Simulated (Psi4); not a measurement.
# A workflow on HfHSCl3 (SMILES [SH][Hf]([Cl])([Cl])[Cl]), part 2 of 2

Psi4 1.11.

## 3. A structure relaxation at PBE0-D4/def2-TZVP (density fitting) (run 2)

Input file cl3hhfs.py:

```python
import psi4

psi4.set_memory('3300 MB')
psi4.set_num_threads(2)
psi4.set_output_file('run.log', False)

molecule = psi4.geometry("""
0 1
S     -1.807687     0.674625    -0.260514
Hf     0.471699    -0.125721    -0.009379
Cl     1.797104     1.724485     0.528131
Cl     0.462152    -1.779443     1.649960
Cl     1.181643    -1.053867    -2.041680
H     -2.273216    -0.518842     0.219756
symmetry c1
""")

psi4.set_options({
    'basis': 'def2-TZVP',
    'reference': 'rks',
    'scf_type': 'df',
    'geom_maxiter': 50,
    'max_force_g_convergence': 0.0002,
})

result, w = psi4.optimize("PBE0-D4", return_wfn=True)
print('E =', round(result, 9))
molecule.save_xyz_file('final.xyz', False)
for k, v in sorted(psi4.core.scalar_variables().items()):
    print(f'{k:45s} {v:18.10f}')
```

Started as:

```sh
$ python cl3hhfs.py
```

run.log:

```text
-----------------------------------------

    			 OPTKING 3.0: for geometry optimizations

    			        with contributions from

    			-----------------------------------------

		 -- Optimization Parameters --
	GEOM_MAXITER                   =              50
	ALG_GEOM_MAXITER               =              50
	PRINT                          =               1
	OPT_TYPE                       =             MIN
	STEP_TYPE                      =             RFO
	PROGRAM                        =            PSI4
	STEEPEST_DESCENT_TYPE          =         OVERLAP
	CONJUGATE_GRADIENT_TYPE        =        FLETCHER
	OPT_COORDINATES                =        INTERNAL
	RFO_FOLLOW_ROOT                =           False
	RFO_ROOT                       =               0
	ACCEPT_SYMMETRY_BREAKING       =           False
	DYNAMIC_LVL                    =               0
	DYNAMIC_LVL_MAX                =               0
	IRC_STEP_SIZE                  =             0.2
	IRC_DIRECTION                  =         FORWARD
	IRC_POINTS                     =              20
	IRC_MODE                       =          NORMAL
	IRC_CONVERGENCE                =            -0.7
	INTRAFRAG_STEP_LIMIT           =             0.5
	INTRAFRAG_STEP_LIMIT_MIN       =           0.001
	INTRAFRAG_STEP_LIMIT_MAX       =             1.0
	INTERFRAG_STEP_LIMIT           =             0.5
	INTERFRAG_STEP_LIMIT_MIN       =           0.001
	INTERFRAG_STEP_LIMIT_MAX       =             1.0
	ENSURE_BT_CONVERGENCE          =           False
	SIMPLE_STEP_SCALING            =           False
	CONSECUTIVE_BACKSTEPS          =               0
	RFO_NORMALIZATION_MAX          =             100
	RSRFO_ALPHA_MAX                =     100000000.0
	PRINT_TRAJECTORY_XYZ_FILE      =           False
	WRITE_TRAJECTORY               =           False
	FROZEN_DISTANCE                =
	FR
gradient() will perform analytic gradient computation.

   => Loading Basis Set <=

    Name: DEF2-TZVP
    Role: ORBITAL
    Keyword: BASIS

    !!!  WARNING: ECP capability is in beta. Please check occupations closely.  !!!

   => PBE0-D4(BJ,EEQ)ATM: Empirical Dispersion <=

        a1 =       0.400856
        a2 =       5.029288
       alp =      16.000000
        s6 =       1.000000
        s8 =       1.200655
        s9 =       1.000000
        ga =       3.000000
        gc =       2.000000
        wf =       6.000000

         ---------------------------------------------------------
                                   SCF
                              RKS Reference
                        2 Threads,   3147 MiB Core
         ---------------------------------------------------------

  ==> Geometry <==

    Molecular point group: c1
    Full point group: C1

    Geometry (in Angstrom), charge = 0, multiplicity = 1:

       Center              X                  Y                   Z               Mass
    ------------   -----------------  -----------------  -----------------  -----------------
         S           -2.264273932961     0.801582053479    -0.244702932650    31.972071174400
         HF           0.015112067039     0.001236053479     0.006432067350   179.946557000000
         CL           1.340517067039     1.851442053479     0.543942067350    34.968852682000
         CL           0.005565067039    -1.652485946521     1.665771067350    34.968852682000
         CL           0.725056067039    -0.926909946521    -2.025868932650    34.968852682000
         H           -2.729802932961    -0.391884946521     0.235567067350     1.007825032230

  Running in c1 symmetry.

  Rotational constants: A =      0.03360  B =      0.03281  C =      0.03194 [cm^-1]
  Rotational constants: A =   1007.22951  B =    983.64316  C =    957.52740 [MHz]
  Nuclear repulsion =  426.215146963935013

  Charge       = 0
  Multiplicity = 1
  Electrons    = 80
  Nalpha       = 40
  Nbeta        = 40

  ==> Algorithm <==

  SCF Algorithm Type is DF.
  DIIS enabled.
  MOM disabled.
  Fractional occupation disabled.
  Guess Type is SAD.
  Energy threshold   = 1.00e-08
  Density threshold  = 1.00e-08
  Integral threshold = 1.00e-12

  ==> Primary Basis <==

  Basis Set: DEF2-TZVP
    Blend: DEF2-TZVP
    Number of shells: 70
    Number of basis functions: 194
    Number of Cartesian functions: 220
    Spherical Harmonics?: true
    Max angular momentum: 3

  Core potential: DEF2-TZVP
    Number of shells: 4
    Number of ECP primitives: 10
    Number of ECP core electrons: 60
    Max angular momentum: 3

  ==> DFT Potential <==

   => LibXC <=

    Version 7.1.2

   => Composite Functional: PBE0-D4BJEEQATM <=

    PBE0-d4bjeeqatm Hyb-GGA Exchange-Correlation Functional

    Deriv               =              1
    GGA                 =           TRUE
    Meta                =          FALSE

    Exchange Hybrid     =           TRUE
    MP2 Hybrid          =          FALSE

   => Exchange Functionals <=

    0.7500   Perdew, Burke & Ernzerhof

   => Exact (HF) Exchange <=

    0.2500               HF

   => Correlation Functionals <=

    1.0000   Perdew, Burke & Ernzerhof

   => LibXC Density Thresholds  <==

    XC_HYB_GGA_XC_PBEH:  1.00E-15

   => Molecular Quadrature <=

    Radial Scheme          =       TREUTLER
    Pruning Scheme         =           NONE
    Nuclear Scheme         =       TREUTLER

[... 95 lines left out ...]
	                                 ==> Convergence Check <==
[... 1 line left out ...]
	Measures of convergence in internal coordinates in au.
[... 4 lines left out ...]
	   Step    Total Energy     Delta E     Max Force     RMS Force      Max Disp      RMS Disp   ~
[... 1 line left out ...]
	  Convergence Criteria              o    2.00e-04 *             o             o             o~
[... 127 lines left out ...]
    Weights Tolerance      =       1.00E-15
[... 19 lines left out ...]
                           Total Energy        Delta E     RMS |[F,P]|
[... 1 line left out ...]
   @DF-RKS iter   0: -1827.17122143918937   -1.82717e+03   2.05119e-04
   @DF-RKS iter   1: -1827.17077309217098    4.48347e-04   7.04136e-06 DIIS
   @DF-RKS iter   2: -1827.17077326765639   -1.75485e-07   8.34260e-06 DIIS
   @DF-RKS iter   3: -1827.17077464604927   -1.37839e-06   1.07353e-06 DIIS
   @DF-RKS iter   4: -1827.17077464963131   -3.58204e-09   1.00860e-06 DIIS
   @DF-RKS iter   5: -1827.17077467093372   -2.13024e-08   3.03107e-07 DIIS
   @DF-RKS iter   6: -1827.17077467286754   -1.93381e-09   5.97877e-08 DIIS
   @DF-RKS iter   7: -1827.17077467294303   -7.54881e-11   1.32517e-08 DIIS
   @DF-RKS iter   8: -1827.17077467294689   -3.86535e-12   3.47645e-09 DIIS
  Energy and wave function converged.
[... 27 lines left out ...]
    Final Occupation by Irrep:
[... 5 lines left out ...]
  @DF-RKS Final Energy: -1827.17077467294689
[... 3 lines left out ...]
    Nuclear Repulsion Energy =            429.5021174776217663
    One-Electron Energy =               -3393.7701588837571762
    Two-Electron Energy =                1224.9931432717291955
    DFT Exchange-Correlation Energy =     -87.8884391942523706
    Empirical Dispersion Energy =          -0.0074373442881680
    VV10 Nonlocal Energy =                  0.0000000000000000
    Total Energy =                      -1827.1707746729468909
[... 14 lines left out ...]
 Dipole X            :          6.4721636           -6.6707347           -0.1985710
 Dipole Y            :         -0.4514427            0.3117470           -0.1396958
 Dipole Z            :          0.7096591           -0.7970035           -0.0873444
[... 24 lines left out ...]
         H           -2.693840251227    -0.385114746124    -0.434555429856     1.007825032230

  Nuclear repulsion =  429.502117477621766

   => Molecular Quadrature <=

    Radial Scheme          =       TREUTLER
    Pruning Scheme         =           NONE
    Nuclear Scheme         =       TREUTLER

    Blocking Scheme        =         OCTREE
    BS radius alpha        =              1
    Pruning alpha          =              1
    Radial Points          =             75
    Spherical Points       =            302
    Total Points           =         129872
    Total Blocks           =           1101
    Max Points             =            256
    Max Functions          =            169
    Weights Tolerance      =       1.00E-15

  -Total Gradient:
     Atom            X                  Y                   Z
    ------   -----------------  -----------------  -----------------
       1       -0.000016309956     0.000200455915    -0.000035373606
       2        0.000335955768     0.000472201154    -0.000189872435
       3        0.000042606117    -0.000157706058    -0.000280215539
       4        0.000094532639    -0.000306572065     0.000267871685
       5       -0.000425452609    -0.000116329734    -0.000170653384
       6        0.000110217784    -0.000084119367    -0.000113731707

	total time  =         15 seconds =       0.25 minutes

    			-----------------------------------------

    			 OPTKING 3.0: for geometry optimizations

    			        with contributions from

    			-----------------------------------------

	                            ===> Fragment 1 <==

	 Z (Atomic Numbers)          Masses                          Geom
	      16.000000            31.972071         -4.26031822  1.55459369 -0.04243621
	      72.000000            179.946557         0.02819049  0.00036189  0.00475312
	      17.000000            34.968853          2.55292095  3.49463506  0.76479249
	      17.000000            34.968853          0.46920095 -3.03710715  3.15497677
	      17.000000            34.968853          0.87474229 -1.85978281 -3.88176167
	       1.000000             1.007825         -5.09062030 -0.72776140 -0.82119075

	 - Coordinate -           - BOHR/RAD -       - ANG/DEG -
	 R(1,2)           =         4.561707           2.413951
	 R(1,6)           =         2.550491           1.349662
	 R(2,3)           =         4.377427           2.316435
[... 11 lines of this table left out ...]
	 D(5,2,1,6)       =         0.902329          51.699646

	        --- Internal Coordinate Step in ANG or DEG, aJ/ANG or AJ/DEG ---
	-------------------------------------------------------------------------------
	           Coordinate      Previous         Force          Change          New
	           ----------      --------        ------          ------        ------
	               R(1,2)       2.41395        0.00044        0.00103       2.41498
	               R(1,6)       1.34966       -0.00133       -0.00031       1.34935
	               R(2,3)       2.31643        0.00110        0.00037       2.31681
[... 11 lines of this table left out ...]
	           D(5,2,1,6)      51.69965        0.00002        1.48141      53.18106
	-------------------------------------------------------------------------------

	                                 ==> Convergence Check <==

	Measures of convergence in internal coordinates in au.

	Criteria marked as inactive (o), active & met (*), and active & unmet ( ).

	----------------------------------------------------------------------------------------------
	   Step    Total Energy     Delta E     Max Force     RMS Force      Max Disp      RMS Disp
	----------------------------------------------------------------------------------------------
	  Convergence Criteria              o    2.00e-04 *             o             o             o
	----------------------------------------------------------------------------------------------
	    32   -1827.17077467   -8.30e-06 o    9.78e-04      3.41e-04 o    2.59e-02 o    1.15e-02 o  ~
	----------------------------------------------------------------------------------------------

Next Geometry in Ang
	Fragment 1 (Ang)

	    S  -2.2549990882   0.8282015968  -0.0314495873
	   Hf   0.0132727497  -0.0001918383  -0.0023909602
	   Cl   1.3486102995   1.8487988957   0.4046722030
	   Cl   0.2454040775  -1.6107624042   1.6628982425
	   Cl   0.4802894612  -0.9848727541  -2.0542045256
	    H  -2.7038315743  -0.3854825238  -0.4139090802

    Structure for next step:
    Molecular point group: c1
    Full point group: C1

    Geometry (in Angstrom), charge = 0, multiplicity = 1:

    S           -2.255321365727     0.828389451522    -0.027090346707
    HF           0.012950472099    -0.000003983602     0.001968280328
    CL           1.348288021926     1.848986750361     0.409031443502
    CL           0.245081799929    -1.610574549519     1.667257483098
    CL           0.479967183585    -0.984684899401    -2.049845285066
    H           -2.704153851849    -0.385294669078    -0.409549839624

gradient() will perform analytic gradient computation.

  ==> Geometry <==

    Molecular point group: c1
    Full point group: C1

    Geometry (in Angstrom), charge = 0, multiplicity = 1:

       Center              X                  Y                   Z               Mass
    ------------   -----------------  -----------------  -----------------  -----------------
         S           -2.255321365727     0.828389451522    -0.027090346707    31.972071174400
         HF           0.012950472099    -0.000003983602     0.001968280328   179.946557000000
         CL           1.348288021926     1.848986750361     0.409031443502    34.968852682000
         CL           0.245081799929    -1.610574549519     1.667257483098    34.968852682000
         CL           0.479967183585    -0.984684899401    -2.049845285066    34.968852682000
         H           -2.704153851849    -0.385294669078    -0.409549839624     1.007825032230

  Running in c1 symmetry.

  Rotational constants: A =      0.03416  B =      0.03309  C =      0.03258 [cm^-1]
  Rotational constants: A =   1024.20307  B =    991.87570  C =    976.73387 [MHz]
  Nuclear repulsion =  429.401128707454689

  Charge       = 0
  Multiplicity = 1
  Electrons    = 80
  Nalpha       = 40
  Nbeta        = 40

   => Molecular Quadrature <=

    Radial Scheme          =       TREUTLER
    Pruning Scheme         =           NONE
    Nuclear Scheme         =       TREUTLER

    Blocking Scheme        =         OCTREE
    BS radius alpha        =              1
    Pruning alpha          =              1
    Radial Points          =             75
    Spherical Points       =            302
    Total Points           =         129861
    Total Blocks           =           1094
    Max Points             =            256
    Max Functions          =            170
    Weights Tolerance      =       1.00E-15

  ==> Integral Setup <==

  DFHelper Memory: AOs need 0.208 GiB; user supplied 1.861 GiB.
  SCF_SUBTYPE=INCORE selected. In-core MEM_DF algorithm will be used.
  Using in-core AOs.

[set-up sections that repeat, and orbital energies of the middle runs, are left out above]
```

Run time: 20 min. Hardware: 2 threads of Intel Xeon at 2.50GHz (Skylake/Cascade Lake), shared host.

Time ran out before the run finished.

## 4. What came out

This closing draws on all 2 parts.

```
                                       quantity                value
run 1, PBE-D4/def2-SVP: total energy at the end       -1826.43852 Eh
          run 1, PBE-D4/def2-SVP: dipole moment               0.95 D
            run 1, PBE-D4/def2-SVP: HOMO energy             -7.02 eV
            run 1, PBE-D4/def2-SVP: LUMO energy             -3.12 eV
          run 1, PBE-D4/def2-SVP: HOMO–LUMO gap              3.90 eV
      run 1, PBE-D4/def2-SVP: dispersion energy        -21.61 kJ/mol
                       run 2, PBE0-D4/def2-TZVP  no result (timeout)
```

**Reading.** The optimisation (run 1, PBE-D4/def2-SVP) took 16 steps and changed the energy by -9.047 eV. 1 of the 2 runs did not end normally.
